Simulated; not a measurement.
# TlBi: how the settings move a single-point run, part 2 of 2

How sensitive is a single-point run of TlBi to its settings? A reference run comes first, then six runs with altered input. The cell is built on a prototype (h-MgO type) and needn't be the phase found in nature.

Reference level DFT, PBEsol, plane waves, PAW. The steps go on from the part before.

**7. Variant: dispersion d4**

input.yaml

```yaml
crystal:
  lattice:
    - [5.364017903, 0.0, 0.0]
    - [-2.6820089515, 4.6453757704, 0.0]
    - [0.0, 0.0, 6.3087128472]
  atoms:
    - { symbol: Tl, position: [0.3333333333, 0.6666666667, 0.25] }
    - { symbol: Tl, position: [0.6666666667, 0.3333333333, 0.75] }
    - { symbol: Bi, position: [0.6666666667, 0.3333333333, 0.25] }
    - { symbol: Bi, position: [0.3333333333, 0.6666666667, 0.75] }
kpoints:
  mp_grid: { grid: [6, 6, 4] }
hamiltonian:
  xc: pbesol
  dispersion: d4
scf:
  occupations: { method: fermi_dirac, width: 0.02 }
  n_extra_bands: 5
output:
  forces: true
  stress: true
  eigenvalues: true
```

Command:

```sh
> dft run input.yaml --threads 4 --pin off --max-ram 3686MiB --backend cpu --events-out ev --progress --plain --runs-dir out
```

Standard output (excerpt; [...] marks lines left out):

```text
Warning: RAYON_NUM_THREADS=4 ignored (pool sized by the plan → 4); use --threads N
scf.n_extra_bands = 5 over 28 filled bands (N_el = 56.0): the run solves 33 bands
[...]
Pseudopotentials: kind: paw
Pseudopotential: Tl, paw, valence charge 13, recommended cutoff 420 eV (normal), Tl.paw
Pseudopotential: Bi, paw, valence charge 15, recommended cutoff 420 eV (normal), Bi.paw
Functional definition: PBEsol
[...]
Crystal: 4 atoms, lattice volume = 157.200 Å³
Basis set: ecut = 420 eV, 3039 PW (Γ), exchange–correlation on 72×72×90 points (8 copies of the dense FFT grid, shifted against one another)
Bands: 33, of which v1, the nominal top of the filled ones, is band 28 counted from 1 (27 counted from 0)
Symmetry: 24 space group operations
Space group: P63/mmc (ITA 194), of the structure as read, at distance tolerance 5.4e-5 Å
k-points: 21 of 144
[...]
SCF iter   1: F=—  HF=-47075.022469 eV  |F-HF|=—  |Δ(HF+E_count)|=         —  Δρ=2.08e-3  dr2=1.08e-2  ethr=1.77e-3  ⟨swp⟩=7.3  Hψ=3239  notcnv=0
[...]
SCF iter   6: F=-47075.017450 eV  HF=-47075.017450 eV  |F-HF|=2.91e-11  |Δ(HF+E_count)|=   3.56e-8  Δρ=1.00e-6  dr2=1.11e-9  ethr=5.65e-11  ⟨swp⟩=4.3  Hψ=2838  notcnv=0
[...]
SCF converged after 6 iterations
Free energy (F): -47075.017450 eV
[...]
E sigma→0 (E₀):  -47075.015609 eV
Entropy (-TS):   -0.003683 eV (-0.921 meV/atom)
Fermi energy:    6.959471 eV
[...]
--- Forces (eV/Å), atoms counted from 1 ---
  atom   1  Tl    -0.00000000     0.00000000    -0.00000000
  atom   2  Tl    -0.00000000    -0.00000000     0.00000000
  atom   3  Bi    -0.00000000    -0.00000000    -0.00000000
  atom   4  Bi    -0.00000000     0.00000000     0.00000000
[...]
--- Stress (GPa, compression-positive) ---
       -1.526032      -0.000000      -0.000000
        0.000000      -1.526032      -0.000000
       -0.000000      -0.000000      -2.381352
  P = ⅓ Tr σ = -1.8111 GPa (-18.111 kbar)
--- Band table (eV; the first three rows and the last of 21) ---
[...]
```

It took 1.5 s on 4 threads of Arm Neoverse V2, shared host; peak memory 0.5 GiB.

The energy moves by -206.8 meV/atom, nearly all of it the dispersion term itself (-206.8 meV/atom); that offset belongs to the model and is no gain or loss of stability; the pressure goes from -1.0 to -1.8 GPa.

**8. Changed: occupations.method methfessel_paxton, occupations.width 0.001**

input.yaml

```yaml
crystal:
  lattice:
    - [5.364017903, 0.0, 0.0]
    - [-2.6820089515, 4.6453757704, 0.0]
    - [0.0, 0.0, 6.3087128472]
  atoms:
    - { symbol: Tl, position: [0.3333333333, 0.6666666667, 0.25] }
    - { symbol: Tl, position: [0.6666666667, 0.3333333333, 0.75] }
    - { symbol: Bi, position: [0.6666666667, 0.3333333333, 0.25] }
    - { symbol: Bi, position: [0.3333333333, 0.6666666667, 0.75] }
kpoints:
  mp_grid: { grid: [6, 6, 4] }
hamiltonian:
  xc: pbesol
scf:
  occupations: { method: methfessel_paxton, width: 0.001 }
  n_extra_bands: 5
output:
  forces: true
  stress: true
  eigenvalues: true
```

Command:

```sh
> dft run input.yaml --threads 4 --pin off --max-ram 3686MiB --backend cpu --events-out ev --progress --plain --runs-dir out
```

Standard output (excerpt; [...] marks lines left out):

```text
Warning: RAYON_NUM_THREADS=4 ignored (pool sized by the plan → 4); use --threads N
scf.n_extra_bands = 5 over 28 filled bands (N_el = 56.0): the run solves 33 bands
[...]
Pseudopotentials: kind: paw
Pseudopotential: Tl, paw, valence charge 13, recommended cutoff 420 eV (normal), Tl.paw
Pseudopotential: Bi, paw, valence charge 15, recommended cutoff 420 eV (normal), Bi.paw
Functional definition: PBEsol
[...]
Crystal: 4 atoms, lattice volume = 157.200 Å³
Basis set: ecut = 420 eV, 3039 PW (Γ), exchange–correlation on 72×72×90 points (8 copies of the dense FFT grid, shifted against one another)
Bands: 33, of which v1, the nominal top of the filled ones, is band 28 counted from 1 (27 counted from 0)
Symmetry: 24 space group operations
Space group: P63/mmc (ITA 194), of the structure as read, at distance tolerance 5.4e-5 Å
k-points: 21 of 144
[...]
SCF converged after 17 iterations
Stability not checked: this state was not tested for a lower state beside it, because cold or Methfessel-Paxton smearing, or corrected tetrahedra, fill the levels in a way that the test cannot read (fill_not_monotonic; see scf.lower_state_search)
Free energy (F): -47074.187642 eV
[...]
E sigma→0 (E₀):  -47074.187636 eV
Entropy (-TS):   -0.000023 eV (-0.006 meV/atom)
Fermi energy:    6.961180 eV
[...]
--- Forces (eV/Å), atoms counted from 1 ---
  atom   1  Tl     0.00000000     0.00000000    -0.00000000
  atom   2  Tl    -0.00000000    -0.00000000     0.00000000
  atom   3  Bi     0.00000000    -0.00000000    -0.00000000
  atom   4  Bi    -0.00000000     0.00000000     0.00000000
[...]
--- Stress (GPa, compression-positive) ---
       -0.645505       0.000000      -0.000000
        0.000000      -0.645505      -0.000000
       -0.000000      -0.000000      -1.611042
  P = ⅓ Tr σ = -0.9674 GPa (-9.674 kbar)
--- Band table (eV; the first three rows and the last of 21) ---
[...]
```

Run time: 2.9 s. Hardware: 4 threads of Arm Neoverse V2, shared host; peak memory 0.51 GiB.

Changing the smearing hardly moves the energy: +0.2 meV/atom.

**9. Changed: occupations.method cold, occupations.width 0.001**

input.yaml

```yaml
crystal:
  lattice:
    - [5.364017903, 0.0, 0.0]
    - [-2.6820089515, 4.6453757704, 0.0]
    - [0.0, 0.0, 6.3087128472]
  atoms:
    - { symbol: Tl, position: [0.3333333333, 0.6666666667, 0.25] }
    - { symbol: Tl, position: [0.6666666667, 0.3333333333, 0.75] }
    - { symbol: Bi, position: [0.6666666667, 0.3333333333, 0.25] }
    - { symbol: Bi, position: [0.3333333333, 0.6666666667, 0.75] }
kpoints:
  mp_grid: { grid: [6, 6, 4] }
hamiltonian:
  xc: pbesol
scf:
  occupations: { method: cold, width: 0.001 }
  n_extra_bands: 5
output:
  forces: true
  stress: true
  eigenvalues: true
```

Command:

```sh
> dft run input.yaml --threads 4 --pin off --max-ram 3686MiB --backend cpu --events-out ev --progress --plain --runs-dir out
```

Standard output (excerpt; [...] marks lines left out):

```text
Warning: RAYON_NUM_THREADS=4 ignored (pool sized by the plan → 4); use --threads N
scf.n_extra_bands = 5 over 28 filled bands (N_el = 56.0): the run solves 33 bands
[...]
Pseudopotentials: kind: paw
Pseudopotential: Tl, paw, valence charge 13, recommended cutoff 420 eV (normal), Tl.paw
Pseudopotential: Bi, paw, valence charge 15, recommended cutoff 420 eV (normal), Bi.paw
Functional definition: PBEsol
[...]
Crystal: 4 atoms, lattice volume = 157.200 Å³
Basis set: ecut = 420 eV, 3039 PW (Γ), exchange–correlation on 72×72×90 points (8 copies of the dense FFT grid, shifted against one another)
Bands: 33, of which v1, the nominal top of the filled ones, is band 28 counted from 1 (27 counted from 0)
Symmetry: 24 space group operations
Space group: P63/mmc (ITA 194), of the structure as read, at distance tolerance 5.4e-5 Å
k-points: 21 of 144
[...]
SCF converged after 16 iterations
Stability not checked: this state was not tested for a lower state beside it, because cold or Methfessel-Paxton smearing, or corrected tetrahedra, fill the levels in a way that the test cannot read (fill_not_monotonic; see scf.lower_state_search)
Free energy (F): -47074.187647 eV
[...]
E sigma→0 (E₀):  -47074.187638 eV
Entropy (-TS):   -0.000028 eV (-0.007 meV/atom)
Fermi energy:    6.961296 eV
[...]
--- Forces (eV/Å), atoms counted from 1 ---
  atom   1  Tl     0.00000000     0.00000000    -0.00000000
  atom   2  Tl    -0.00000000    -0.00000000     0.00000000
  atom   3  Bi     0.00000000    -0.00000000    -0.00000000
  atom   4  Bi     0.00000000     0.00000000     0.00000000
[...]
--- Stress (GPa, compression-positive) ---
       -0.645460      -0.000000      -0.000000
        0.000000      -0.645460      -0.000000
        0.000000      -0.000000      -1.610993
  P = ⅓ Tr σ = -0.9673 GPa (-9.673 kbar)
--- Band table (eV; the first three rows and the last of 21) ---
[...]
```

Wall time 2.6 s (4 threads of Arm Neoverse V2, shared host); peak memory 0.5 GiB.

Changing the smearing hardly moves the energy: +0.2 meV/atom.

**10. Side by side**

This closing draws on all 2 parts.

| run | ending | energy change | pressure (GPa) | gap (eV) | force (eV/Å) | cycles | time |
| --- | --- | --- | --- | --- | --- | --- | --- |
| reference | converged | 0 | -1.0 | 0.00 | 0.00 | 6 | 2 s |
| 1: spin_polarized true, initial_magnetization 0.5 | converged | 0.0 meV/atom | -1.0 | 0.00 | 0.00 | 15 | 4.7 s |
| 2: ecutwfc 350 | converged | +3.1 meV/atom | -1.0 | 0.00 | 0.00 | 6 | 1.3 s |
| 3: ecutwfc 600 | converged | -1.3 meV/atom | -1.0 | 0.00 | 0.00 | 6 | 2.3 s |
| 4: dispersion d4 | converged | -206.8 meV/atom (offset of the dispersion model) | -1.8 | 0.00 | 0.00 | 6 | 1.5 s |
| 5: occupations.method methfessel_paxton, occupations.width 0.001 | converged | +0.2 meV/atom (σ→0) | -1.0 | 0.00 | 0.00 | 17 | 2.9 s |
| 6: occupations.method cold, occupations.width 0.001 | converged | +0.2 meV/atom (σ→0) | -1.0 | 0.00 | 0.00 | 16 | 2.6 s |

Times don't compare one to one where runs were asked for different outputs or read a saved state (see the inputs); cycles may leave out searches for a lower state.

Residual by cycle in the longest SCF loop of each run; runs are numbered as in the table. The quantity is the density residual dr2, in eV.

```csv
cycle,reference,run 1,run 2,run 3,run 4,run 5,run 6
1,0.0108,0.353,0.0112,0.0112,0.0108,0.0108,0.0108
2,0.00296,0.182,0.00335,0.0033,0.00296,0.00319,0.00312
4,4.9e-6,0.0179,4.5e-6,4.4e-6,4.9e-6,0.00162,0.00144
5,3.2e-8,0.00533,9.8e-8,3.7e-8,3.2e-8,5.1e-4,4.5e-4
7,-,1.8e-4,-,-,-,2.9e-4,2.5e-4
8,-,1.1e-4,-,-,-,2.3e-4,1.7e-4
10,-,8.3e-6,-,-,-,3.4e-5,1.9e-5
11,-,2.6e-6,-,-,-,9.5e-6,3.7e-6
13,-,8.0e-8,-,-,-,1.3e-6,4.9e-7
14,-,3.8e-9,-,-,-,4.1e-7,1.9e-7
16,-,-,-,-,-,1.3e-7,4.8e-8
17,-,-,-,-,-,5.5e-8,-
```

What this shows: Run 2 ran under the cutoff that the potentials recommend, as the log warns, so basis error is mixed into its values. Of the variants the dearest is «spin_polarized true, initial_magnetization 0.5» (4.7 s), the cheapest «ecutwfc 350» (1.3 s), on a shared host.
